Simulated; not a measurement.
# C7H7F: geometry at several levels, part 2 of 2

Aim: geometry at several levels, for C7H7F, with the cost of each level.

Gaussian bases. The steps go on from the part before.

## Step 5: Relaxation, LDA/def2-SVP

input.yaml

```yaml
crystal:
  periodic: [false, false, false]
  atoms:
    - { symbol: C, position_ang: [2.96447483, -0.31709702, -0.07704423] }
    - { symbol: C, position_ang: [1.46637198, -0.15429615, -0.01933602] }
    - { symbol: C, position_ang: [0.61893652, -1.26851836, 0.15260663] }
    - { symbol: C, position_ang: [-0.77640075, -1.13277179, 0.17362785] }
    - { symbol: C, position_ang: [-1.33418705, 0.1412899, 0.0205451] }
    - { symbol: F, position_ang: [-2.6744118, 0.28334326, 0.04388998] }
    - { symbol: C, position_ang: [-0.52711533, 1.27213416, -0.14583755] }
    - { symbol: C, position_ang: [0.86583645, 1.11368943, -0.16386653] }
    - { symbol: H, position_ang: [3.30620409, -1.18314299, 0.5236992] }
    - { symbol: H, position_ang: [3.31183707, -0.48813007, -1.11926987] }
    - { symbol: H, position_ang: [3.4894677, 0.58522849, 0.29436482] }
    - { symbol: H, position_ang: [1.06120608, -2.26980227, 0.27609736] }
    - { symbol: H, position_ang: [-1.43880186, -1.99985074, 0.3089273] }
    - { symbol: H, position_ang: [-0.99728268, 2.25981652, -0.25690783] }
    - { symbol: H, position_ang: [1.50402476, 2.00243762, -0.29139621] }
basis:
  gaussian: { orbitals: def2-SVP }
hamiltonian:
  xc: lda
relax:
  f_tol: 0.004
  max_steps: 150
```

Command:

```
$ dft run input.yaml --threads 4 --pin off --max-ram 10240MiB --backend cpu --events-out ev --progress --plain --runs-dir out
```

Log:

```text
Warning: RAYON_NUM_THREADS=4 ignored (pool sized by the plan → 4); use --threads N
The last accepted step is kept in <dir> (removed where the run ends without a failure and the disk answers)
Engine: dft, aarch64-unknown-linux-gnu
Functional definition: SPW92
  exchange = slater_x
  correlation = pw_c
1660 factors; their error is unknown
mean field evaluation 1: about -9983.3917 eV, gradient 7.1e1 eV
mean field evaluation 2: about -9966.2272 eV, gradient 1.1e2 eV
mean field evaluation 4: about -9997.0177 eV, gradient 1.0e1 eV
mean field evaluation 8: about -9997.2979 eV, gradient 1.5e-1 eV
mean field evaluation 16: about -9997.1998 eV, gradient 9.9e-4 eV
mean field -9997.19976508 eV, -367.3903150214 hartree, gradient 1.3e-5 eV, S^2 0.000000; 0 other end points of the search recorded, 0 dependent functions left out
the calculation of the forces begins
reference -9997.19979688 eV, -367.3903161899 hartree; 29, 29 occupied and 118, 118 virtual orbitals, 1660 factors
relax step   1: F+E_penalty+E_count = -9997.19976508 eV  Δ(F+E_penalty+E_count) = +0.000e0 eV  max|allowed force component| = 8.717e-1 eV/Å  Δτ_max = 0.0000 Å  (33 SCF iters, accepted)
these checks for a lower state are left out or cut short: starts, cluster_reference, orbital_swaps, neighbouring_geometries, increment
1660 factors; their error is unknown
mean field -9997.22654993 eV, -367.3912993463 hartree, gradient 1.2e-5 eV, S^2 0.000000; 0 other end points of the search recorded, 0 dependent functions left out
the calculation of the forces begins
reference -9997.22658163 eV, -367.3913005114 hartree; 29, 29 occupied and 118, 118 virtual orbitals, 1660 factors
relax step   2: F+E_penalty+E_count = -9997.22654993 eV  Δ(F+E_penalty+E_count) = -2.678e-2 eV  max|allowed force component| = 3.575e-1 eV/Å  Δτ_max = 0.0242 Å  (34 SCF iters, accepted)
these checks for a lower state are left out or cut short: starts, cluster_reference, orbital_swaps, neighbouring_geometries, increment
1660 factors; their error is unknown
mean field evaluation 32: about -9997.2294 eV, gradient 3.8e-1 eV
mean field -9997.22966617 eV, -367.3914138662 hartree, gradient 1.2e-5 eV, S^2 0.000000; 0 other end points of the search recorded, 0 dependent functions left out
the calculation of the forces begins
reference -9997.22969783 eV, -367.3914150296 hartree; 29, 29 occupied and 118, 118 virtual orbitals, 1660 factors
relax step   3: F+E_penalty+E_count = -9997.22966617 eV  Δ(F+E_penalty+E_count) = -3.116e-3 eV  max|allowed force component| = 7.237e-2 eV/Å  Δτ_max = 0.0105 Å  (34 SCF iters, accepted)
these checks for a lower state are left out or cut short: starts, cluster_reference, orbital_swaps, neighbouring_geometries, increment
1660 factors; their error is unknown
mean field -9997.22979585 eV, -367.3914186318 hartree, gradient 1.2e-5 eV, S^2 0.000000; 0 other end points of the search recorded, 0 dependent functions left out
the calculation of the forces begins
reference -9997.22982750 eV, -367.3914197950 hartree; 29, 29 occupied and 118, 118 virtual orbitals, 1660 factors
relax step   4: F+E_penalty+E_count = -9997.22979585 eV  Δ(F+E_penalty+E_count) = -1.297e-4 eV  max|allowed force component| = 2.491e-3 eV/Å  Δτ_max = 0.0025 Å  (33 SCF iters, accepted)
1660 factors; their error is unknown
mean field evaluation 64: about -9997.2298 eV, gradient 7.2e-5 eV
mean field -9997.22979585 eV, -367.3914186318 hartree, gradient 1.7e-5 eV, S^2 0.000000; 1 other end points of the search recorded, 0 dependent functions left out
the calculation of the forces begins
reference -9997.22982750 eV, -367.3914197950 hartree; 29, 29 occupied and 118, 118 virtual orbitals, 1660 factors
Total energy: -9997.22982750 eV, -367.3914197950 hartree
Atom 0 at     2.942818    -0.314727    -0.076086 Å, force     0.001449    -0.000209    -0.000416 eV/Å
Atom 1 at     1.461287    -0.153842    -0.020246 Å, force    -0.002409     0.000319     0.000422 eV/Å
Atom 2 at     0.620059    -1.259878     0.150630 Å, force     0.000764     0.001018     0.000604 eV/Å
Atom 3 at    -0.765029    -1.124775     0.171452 Å, force    -0.000857     0.002067    -0.000527 eV/Å
Atom 4 at    -1.321076     0.139971     0.020863 Å, force     0.002491    -0.000277    -0.000152 eV/Å
Atom 5 at    -2.641258     0.279738     0.042905 Å, force    -0.000914     0.000029    -0.000502 eV/Å
Atom 6 at    -0.517683     1.261742    -0.145570 Å, force    -0.001290    -0.001899     0.000191 eV/Å
Atom 7 at     0.865125     1.104856    -0.163477 Å, force     0.000586    -0.000990     0.000647 eV/Å
Atom 8 at     3.285032    -1.183061     0.525292 Å, force    -0.000247    -0.000653     0.000306 eV/Å
Atom 9 at     3.292627    -0.486236    -1.119413 Å, force     0.001346    -0.000293    -0.001068 eV/Å
Atom 10 at     3.468917     0.589722     0.295397 Å, force    -0.000109     0.000757     0.000137 eV/Å
Atom 11 at     1.067500    -2.262427     0.274680 Å, force     0.000512    -0.001409    -0.000147 eV/Å
Atom 12 at    -1.433174    -1.991232     0.308921 Å, force    -0.000980     0.000849     0.000400 eV/Å
Atom 13 at    -0.993569     2.250542    -0.254526 Å, force    -0.001119    -0.000506     0.000524 eV/Å
Atom 14 at     1.508586     1.993938    -0.290722 Å, force     0.000776     0.001197    -0.000417 eV/Å
Dipole moment:     0.329556    -0.036529    -0.019021 e Å
```

It took 5.4 s on 4 threads of Arm Neoverse V2, shared host; peak memory 0.2 GiB.

Relaxation path:

```
step  E - E(step 1) (eV)  largest force component (eV/Å)
   1              0.0000                          0.8717
   2             -0.0268                          0.3575
   3             -0.0299                          0.0724
   4             -0.0300                          0.0025
```

Step 1 is the start.

Before: Bond lengths (14 of 15 bonds, heavy atoms first): C1–C2 1.508 Å, C2–C3 1.410 Å, C3–C4 1.402 Å, C4–C5 1.399 Å, C5–F6 1.348 Å, C5–C7 1.399 Å, C2–C8 1.410 Å, C7–C8 1.402 Å, C1–H9 1.108 Å, C1–H10 1.112 Å, C1–H11 1.108 Å, C3–H12 1.102 Å, C4–H13 1.100 Å, C7–H14 1.100 Å. Angles (14 of 24 angles, heavy atoms first): C1–C2–C3 121.1°, C1–C2–C8 121.1°, C3–C2–C8 117.8°, C2–C3–C4 121.6°, C3–C4–C5 118.9°, C4–C5–F6 119.4°, C4–C5–C7 121.3°, F6–C5–C7 119.4°, C5–C7–C8 118.9°, C2–C8–C7 121.6°, C2–C1–H9 111.7°, C2–C1–H10 111.3°, C2–C1–H11 111.7°, C2–C3–H12 119.4°.

After: Bond lengths (14 of 15 bonds, heavy atoms first): C1–C2 1.491 Å, C2–C3 1.400 Å, C3–C4 1.392 Å, C4–C5 1.390 Å, C5–F6 1.328 Å, C5–C7 1.390 Å, C2–C8 1.400 Å, C7–C8 1.392 Å, C1–H9 1.110 Å, C1–H10 1.114 Å, C1–H11 1.110 Å, C3–H12 1.105 Å, C4–H13 1.103 Å, C7–H14 1.103 Å. Angles (14 of 24 angles, heavy atoms first): C1–C2–C3 121.1°, C1–C2–C8 121.1°, C3–C2–C8 117.8°, C2–C3–C4 121.5°, C3–C4–C5 119.0°, C4–C5–F6 119.5°, C4–C5–C7 121.1°, F6–C5–C7 119.5°, C5–C7–C8 119.0°, C2–C8–C7 121.5°, C2–C1–H9 111.7°, C2–C1–H10 111.3°, C2–C1–H11 111.7°, C2–C3–H12 119.2°.

## Step 6: Relaxation, PBE-D4/def2-SVP

Changes to input.yaml since step 5:

```diff
@@ -21,3 +21,4 @@
 hamiltonian:
-  xc: lda
+  xc: pbe
+  dispersion: d4
 relax:
```

Command:

```
$ dft run input.yaml --threads 4 --pin off --max-ram 10240MiB --backend cpu --events-out ev --progress --plain --runs-dir out
```

Log:

```text
Warning: RAYON_NUM_THREADS=4 ignored (pool sized by the plan → 4); use --threads N
[... 2 set-up lines as earlier in the session ...]
Functional definition: PBE
  parameter kappa = 0.804
  parameter beta = 0.06672455060314922
  exchange = pbe_x(kappa = kappa, mu = beta*pi^2/3)
  correlation = pbe_c(beta = beta)
1660 factors; their error is unknown
mean field evaluation 1: about -10058.0359 eV, gradient 6.7e1 eV
mean field evaluation 2: about -10043.7370 eV, gradient 9.9e1 eV
mean field evaluation 4: about -10070.3375 eV, gradient 9.2e0 eV
mean field evaluation 8: about -10070.5669 eV, gradient 1.5e-1 eV
mean field evaluation 16: about -10070.4662 eV, gradient 1.2e-3 eV
mean field -10070.46619118 eV, -370.0828065187 hartree, gradient 4.3e-5 eV, S^2 0.000000; 0 other end points of the search recorded, 0 dependent functions left out
the calculation of the forces begins
reference -10070.46622526 eV, -370.0828077711 hartree; 29, 29 occupied and 118, 118 virtual orbitals, 1660 factors
relax step   1: F+E_penalty+E_count = -10070.85188510 eV  Δ(F+E_penalty+E_count) = +0.000e0 eV  max|allowed force component| = 2.789e-2 eV/Å  Δτ_max = 0.0000 Å  (31 SCF iters, accepted)
these checks for a lower state are left out or cut short: starts, cluster_reference, orbital_swaps, neighbouring_geometries, increment
1660 factors; their error is unknown
mean field -10070.46621986 eV, -370.0828075727 hartree, gradient 1.3e-5 eV, S^2 0.000000; 0 other end points of the search recorded, 0 dependent functions left out
the calculation of the forces begins
reference -10070.46625394 eV, -370.0828088252 hartree; 29, 29 occupied and 118, 118 virtual orbitals, 1660 factors
relax step   2: F+E_penalty+E_count = -10070.85191231 eV  Δ(F+E_penalty+E_count) = -2.721e-5 eV  max|allowed force component| = 1.730e-2 eV/Å  Δτ_max = 0.0027 Å  (34 SCF iters, accepted)
these checks for a lower state are left out or cut short: starts, cluster_reference, orbital_swaps, neighbouring_geometries, increment
1660 factors; their error is unknown
mean field evaluation 32: about -10070.4662 eV, gradient 2.2e-3 eV
mean field -10070.46624093 eV, -370.0828083472 hartree, gradient 1.3e-5 eV, S^2 0.000000; 0 other end points of the search recorded, 0 dependent functions left out
the calculation of the forces begins
reference -10070.46627502 eV, -370.0828095997 hartree; 29, 29 occupied and 118, 118 virtual orbitals, 1660 factors
relax step   3: F+E_penalty+E_count = -10070.85192913 eV  Δ(F+E_penalty+E_count) = -1.682e-5 eV  max|allowed force component| = 8.681e-3 eV/Å  Δτ_max = 0.0009 Å  (34 SCF iters, accepted)
these checks for a lower state are left out or cut short: starts, cluster_reference, orbital_swaps, neighbouring_geometries, increment
1660 factors; their error is unknown
mean field -10070.46624522 eV, -370.0828085045 hartree, gradient 1.3e-5 eV, S^2 0.000000; 0 other end points of the search recorded, 0 dependent functions left out
the calculation of the forces begins
reference -10070.46627930 eV, -370.0828097571 hartree; 29, 29 occupied and 118, 118 virtual orbitals, 1660 factors
relax step   4: F+E_penalty+E_count = -10070.85193116 eV  Δ(F+E_penalty+E_count) = -2.027e-6 eV  max|allowed force component| = 2.266e-3 eV/Å  Δτ_max = 0.0003 Å  (34 SCF iters, accepted)
1660 factors; their error is unknown
mean field evaluation 64: about -10070.4662 eV, gradient 1.2e-3 eV
mean field -10070.46624522 eV, -370.0828085045 hartree, gradient 1.3e-5 eV, S^2 0.000000; 1 other end points of the search recorded, 0 dependent functions left out
the calculation of the forces begins
reference -10070.46627930 eV, -370.0828097571 hartree; 29, 29 occupied and 118, 118 virtual orbitals, 1660 factors
Total energy: -10070.85196524 eV, -370.0969834541 hartree
Atom 0 at     2.965085    -0.317087    -0.076524 Å, force     0.002266    -0.000310    -0.000687 eV/Å
Atom 1 at     1.466274    -0.154349    -0.020068 Å, force    -0.001961     0.000291     0.000276 eV/Å
Atom 2 at     0.619119    -1.268743     0.151585 Å, force     0.000803     0.000220    -0.000096 eV/Å
Atom 3 at    -0.776221    -1.132934     0.173262 Å, force     0.001052    -0.000771    -0.000175 eV/Å
Atom 4 at    -1.334006     0.141444     0.021860 Å, force    -0.001349     0.000267     0.000531 eV/Å
Atom 5 at    -2.674157     0.283343     0.044312 Å, force     0.000853    -0.000112    -0.000031 eV/Å
Atom 6 at    -0.526939     1.272170    -0.146226 Å, force     0.001126     0.000448    -0.000339 eV/Å
Atom 7 at     0.866021     1.113646    -0.164885 Å, force     0.000812    -0.000468     0.000007 eV/Å
Atom 8 at     3.305414    -1.183178     0.524967 Å, force    -0.000458     0.000218     0.000026 eV/Å
Atom 9 at     3.312396    -0.488160    -1.118679 Å, force    -0.000465     0.000107     0.000507 eV/Å
Atom 10 at     3.488834     0.585672     0.295616 Å, force    -0.000495    -0.000129     0.000061 eV/Å
Atom 11 at     1.061184    -2.270317     0.274035 Å, force    -0.000259    -0.000111     0.000002 eV/Å
Atom 12 at    -1.439140    -1.999431     0.310088 Å, force    -0.000798     0.000471    -0.000072 eV/Å
Atom 13 at    -0.997710     2.259789    -0.255696 Å, force    -0.000871    -0.000299     0.000032 eV/Å
Atom 14 at     1.504005     2.002463    -0.293546 Å, force    -0.000256     0.000179    -0.000041 eV/Å
Dipole moment:     0.334902    -0.036921    -0.017621 e Å
```

Wall time 8.9 s (4 threads of Arm Neoverse V2, shared host); peak memory 0.2 GiB.

The steps of the relaxation:

```csv
step,energy from step 1 (eV),largest force component (eV/Å)
1,0.0000,0.0279
2,0.0000,0.0173
3,0.0000,0.0087
4,0.0000,0.0023
```

Step 1 is the start.

Before: Bond lengths (14 of 15 bonds, heavy atoms first): C1–C2 1.508 Å, C2–C3 1.410 Å, C3–C4 1.402 Å, C4–C5 1.399 Å, C5–F6 1.348 Å, C5–C7 1.399 Å, C2–C8 1.410 Å, C7–C8 1.402 Å, C1–H9 1.108 Å, C1–H10 1.112 Å, C1–H11 1.108 Å, C3–H12 1.102 Å, C4–H13 1.100 Å, C7–H14 1.100 Å. Angles (14 of 24 angles, heavy atoms first): C1–C2–C3 121.1°, C1–C2–C8 121.1°, C3–C2–C8 117.8°, C2–C3–C4 121.6°, C3–C4–C5 118.9°, C4–C5–F6 119.4°, C4–C5–C7 121.3°, F6–C5–C7 119.4°, C5–C7–C8 118.9°, C2–C8–C7 121.6°, C2–C1–H9 111.7°, C2–C1–H10 111.3°, C2–C1–H11 111.7°, C2–C3–H12 119.4°.

After: Bond lengths (14 of 15 bonds, heavy atoms first): C1–C2 1.509 Å, C2–C3 1.410 Å, C3–C4 1.402 Å, C4–C5 1.399 Å, C5–F6 1.348 Å, C5–C7 1.399 Å, C2–C8 1.410 Å, C7–C8 1.402 Å, C1–H9 1.108 Å, C1–H10 1.112 Å, C1–H11 1.108 Å, C3–H12 1.102 Å, C4–H13 1.100 Å, C7–H14 1.100 Å. Angles (14 of 24 angles, heavy atoms first): C1–C2–C3 121.1°, C1–C2–C8 121.1°, C3–C2–C8 117.9°, C2–C3–C4 121.5°, C3–C4–C5 118.9°, C4–C5–F6 119.4°, C4–C5–C7 121.3°, F6–C5–C7 119.4°, C5–C7–C8 118.9°, C2–C8–C7 121.5°, C2–C1–H9 111.7°, C2–C1–H10 111.2°, C2–C1–H11 111.7°, C2–C3–H12 119.4°.

## Step 7: The levels compared

```
          level  C1–C2 (Å)  C2–C3 (Å)  C2–C8 (Å)  rotational constants (MHz)  dipole (D)  CPU time
      HF/STO-3G     1.5265     1.3920     1.3920      5563.1, 1418.3, 1138.1        1.26     9.2 s
      HF/6-31G*     1.5118     1.3902     1.3902      5606.8, 1444.2, 1156.6        1.97      30 s
   LDA/def2-SVP     1.4913     1.4001     1.4001      5517.3, 1435.7, 1147.6        1.60      20 s
PBE-D4/def2-SVP     1.5087     1.4103     1.4103      5445.5, 1410.5, 1128.4        1.62      34 s
```

Constants are for the commonest isotopes at the equilibrium geometry; times are CPU times of the relaxations.

## Step 8: Outcome

This closing draws on all 2 parts.

| quantity | value |
| --- | --- |
| C1–C2 at PBE-D4/def2-SVP | 1.509 Å |
| C2–C3 at PBE-D4/def2-SVP | 1.410 Å |
| C2–C8 at PBE-D4/def2-SVP | 1.410 Å |

**Reading.** The C1–C2 distance spreads over 0.035 Å, from LDA/def2-SVP (shortest) to HF/STO-3G.
